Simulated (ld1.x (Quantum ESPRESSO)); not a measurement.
# Pseudopotential generation for Tb: TM, PBE

Task: generate the file, and judge it by its errors in other configurations, its logarithmic derivatives, its ghosts and its cutoff.

Program: ld1.x (Quantum ESPRESSO) 7.5. Reference atom: PBE, scalar-relativistic, spherical and spin-unpolarised. All values are calculated.

### Step 1. Starting point

Typed settings, in words:

* element: terbium (Tb, Z = 65)
* type: norm-conserving Troullier–Martins (Kleinman–Bylander form)
* frozen core: [Kr] 4d10
* valence charge: 19
* reference configuration: 4f9 5s2 5p6 5d0.5 6s1.5 6p0
* partial waves: 5s (bound): rc 1.50 bohr; 5d (bound): rc 3.45 bohr; 4f (bound): rc 0.80 bohr; 5p (bound): rc 1.65 bohr
* occupied shells without a wave: 6s
* local potential: the p channel
* core correction: not asked for

### Step 2. The generation run

Tb.in

```
 &input
   title='Tb', zed=65., rel=1, dft='PBE', iswitch=3,
   config='[Xe] 4f9 5d0.5 6s1.5 6p0',
   nld=4, rlderiv=3.75, eminld=-5.0, emaxld=5.0, deld=0.02
 /
 &inputp
   pseudotype=2, tm=.true., lloc=1,
   nlcc=.false.,
   file_pseudopw='Tb.UPF', file_wfcaegen='ae.wfc', file_wfcncgen='nc.wfc', file_beta='beta', file_chi='chi'
 /
4
5S  1  0   2.00   0.00  1.50  1.50  0.0
5D  3  2   0.50   0.00  3.45  3.45  0.0
4F  4  3   9.00   0.00  0.80  0.80  0.0
5P  2  1   6.00   0.00  1.65  1.65  0.0
 &test
   configts(1)='4f9 5s2 5p6 5d0.5 6s1.5 6p0'
 /
```

Run with:

```bash
ld1.x < Tb.in > Tb.out
```

What the program wrote to Tb.out (without the banner and most projector matrices):

```text
     Program LD1 v.7.5
     --------------------------- All-electron run ----------------------------

     Tb
     scalar relativistic calculation

     atomic number is 65.00
     dft =PBE   lsd =0 sic =0 latt =0  beta=0.20 tr2=1.0E-14
     Exchange-correlation= PBE
                           (   1   4   3   4   0   0   0)
     mesh =1263 r(mesh) =  99.54529 a.u. xmin = -7.00 dx = 0.01250
     1 Ry =  13.60569312 eV, c = 137.03599908

     n l     nl                  e(Ry)          e(Ha)          e(eV)
     1 0     1S 1( 2.00)     -3811.7745     -1905.8873    -51861.8344
     2 0     2S 1( 2.00)      -631.8378      -315.9189     -8596.5915
     2 1     2P 1( 6.00)      -561.3955      -280.6977     -7638.1743
     3 0     3S 1( 2.00)      -140.1134       -70.0567     -1906.3401
     3 1     3P 1( 6.00)      -118.3935       -59.1967     -1610.8255
     4 0     4S 1( 2.00)       -27.7231       -13.8616      -377.1923
     4 1     4P 1( 6.00)       -20.5737       -10.2868      -279.9192
     3 2     3D 1(10.00)       -90.1123       -45.0561     -1226.0401
     5 0     5S 1( 2.00)        -3.4523        -1.7262       -46.9711
     5 1     5P 1( 6.00)        -1.7900        -0.8950       -24.3547
     4 2     4D 1(10.00)       -10.7649        -5.3824      -146.4637
     4 3     4F 1( 9.00)        -0.1883        -0.0942        -2.5625
     5 2     5D 1( 0.50)        -0.0789        -0.0394        -1.0729
     6 0     6S 1( 1.50)        -0.2612        -0.1306        -3.5542
     6 1     6P 1( 0.00)        -0.0826        -0.0413        -1.1235

     final scf error:  3.6E-15 reached in  32 iterations

     Etot =  -23417.800269 Ry,  -11708.900135 Ha, -318615.404078 eV

     Ekin =   25206.859987 Ry,   12603.429993 Ha,  342956.801571 eV
     Encl =  -57234.294175 Ry,  -28617.147087 Ha, -778712.242652 eV
     Eh   =    9121.416769 Ry,    4560.708384 Ha,  124103.197404 eV
     Exc  =    -511.782850 Ry,    -255.891425 Ha,   -6963.160401 eV

     normalization and overlap integrals

     s(1S/1S) =  1.000000  <r> =   0.0215  <r2> =    0.0006  r(max) =   0.0136
     s(2S/2S) =  1.000000  <r> =   0.0915  <r2> =    0.0099  r(max) =   0.0772
     s(2P/2P) =  1.000000  <r> =   0.0809  <r2> =    0.0080  r(max) =   0.0632
     s(3S/3S) =  1.000000  <r> =   0.2393  <r2> =    0.0655  r(max) =   0.2205
     s(3P/3P) =  1.000000  <r> =   0.2381  <r2> =    0.0657  r(max) =   0.2150
     s(4S/4S) =  1.000000  <r> =   0.5414  <r2> =    0.3309  r(max) =   0.5031
     s(4P/4P) =  1.000000  <r> =   0.5736  <r2> =    0.3743  r(max) =   0.5289
     s(3D/3D) =  1.000000  <r> =   0.2165  <r2> =    0.0551  r(max) =   0.1761
     s(5S/5S) =  1.000000  <r> =   1.3276  <r2> =    1.9862  r(max) =   1.1772
     s(5P/5P) =  1.000000  <r> =   1.5767  <r2> =    2.8368  r(max) =   1.3507
     s(4D/4D) =  1.000000  <r> =   0.6237  <r2> =    0.4516  r(max) =   0.5491
     s(4F/4F) =  1.000001  <r> =   0.9135  <r2> =    1.1818  r(max) =   0.5561
     s(5D/5D) =  1.000000  <r> =   3.6752  <r2> =   17.7132  r(max) =   2.1719
     s(6S/6S) =  1.000000  <r> =   4.2282  <r2> =   20.4255  r(max) =   3.5364
     s(6P/6P) =  1.000000  <r> =   6.1794  <r2> =   44.3077  r(max) =   4.9561

     ------------------------ End of All-electron run ------------------------

     --------------------- Generating NC pseudopotential ---------------------

      Generating local pot.: lloc=1, matching radius rcloc =   1.6500

      Wfc   5S  rcut= 1.493  Using Troullier-Martins method

      Wfc   5D  rcut= 3.492  Using Troullier-Martins method

      Wfc   4F  rcut= 0.799  Using Troullier-Martins method

     ------------------- End of pseudopotential generation -------------------

     [... the all-electron block is printed once more ...]


     Computing logarithmic derivative in   3.74111

       Warning: n=3, l=1 expected 1 nodes, found 0
       Setting wfc to zero for this iteration
       (This warning will only be printed once per wavefunction)

     Computing logarithmic derivative in   3.74111
     Computing the partial wave expansion
     R is outside the sphere for l=    0 j= 0.00
       no projector for channel:   1
     R is outside the sphere for l=    2 j= 0.00
     R is outside the sphere for l=    3 j= 0.00

     ---------------------- Testing the pseudopotential ----------------------

     Tb
     scalar relativistic calculation

     atomic number is 65.00   valence charge is 19.00
     dft =PBE   lsd =0 sic =0 latt =0  beta=0.20 tr2=1.0E-14
     mesh =1263 r(mesh) =  99.54529 xmin = -7.00 dx = 0.01250

     n l     nl             e AE (Ry)        e PS (Ry)    De AE-PS (Ry)
     4 3     4F   1( 9.00)       -0.18834       -0.18795       -0.00039
     1 0     5S   1( 2.00)       -3.45231       -3.45234        0.00003
     2 1     5P   1( 6.00)       -1.79003       -1.79005        0.00002
     3 2     5D   1( 0.50)       -0.07886       -0.07886       -0.00000
     2 0     6S   1( 1.50)       -0.26123       -0.27664        0.01542  !
     3 1     6P   1( 0.00)       -0.08257       -0.08257        0.00000

     eps = 1.9E-15  iter = 20

     Etot =  -23417.800269 Ry,  -11708.900135 Ha, -318615.404078 eV
     Etotps =  -254.858262 Ry,    -127.429131 Ha,   -3467.523300 eV

     Ekin =     344.703094 Ry,     172.351547 Ha,    4689.924520 eV
     Encl =    -517.866425 Ry,    -258.933212 Ha,   -7045.931653 eV
     Ehrt =     243.112279 Ry,     121.556140 Ha,    3307.711067 eV
     Ecxc =     -26.563501 Ry,     -13.281750 Ha,    -361.414842 eV
     Epseu=    -298.243710 Ry,    -149.121855 Ha,   -4057.812392 eV

     ---------------------- End of pseudopotential test ----------------------
```

It took 2.9 s on 1 thread of Neoverse-V1, shared host. (Generation and the later configuration tests together.)

Partial waves on a coarse radial grid (AE all-electron, PS pseudo):

```tsv
r (bohr)	4f AE	4f PS
0.173	0.2996	0.1332
0.345	0.8534	0.8290
0.518	1.0603	1.1128
0.690	1.0193	1.0211
0.862	0.8947	0.8947
1.035	0.7590	0.7590
1.208	0.6369	0.6369
1.380	0.5339	0.5339
1.553	0.4478	0.4478
1.725	0.3773	0.3773
1.898	0.3190	0.3190
2.070	0.2714	0.2714
2.242	0.2322	0.2322
2.415	0.1996	0.1996
2.588	0.1725	0.1725
2.760	0.1501	0.1501
2.932	0.1312	0.1312
3.105	0.1152	0.1152
3.278	0.1016	0.1016
3.450	0.0901	0.0901
3.623	0.0801	0.0801
3.795	0.0716	0.0716
3.968	0.0640	0.0640
4.140	0.0575	0.0575
4.312	0.0517	0.0517
4.485	0.0466	0.0466
```

[end of part 1 of 2]
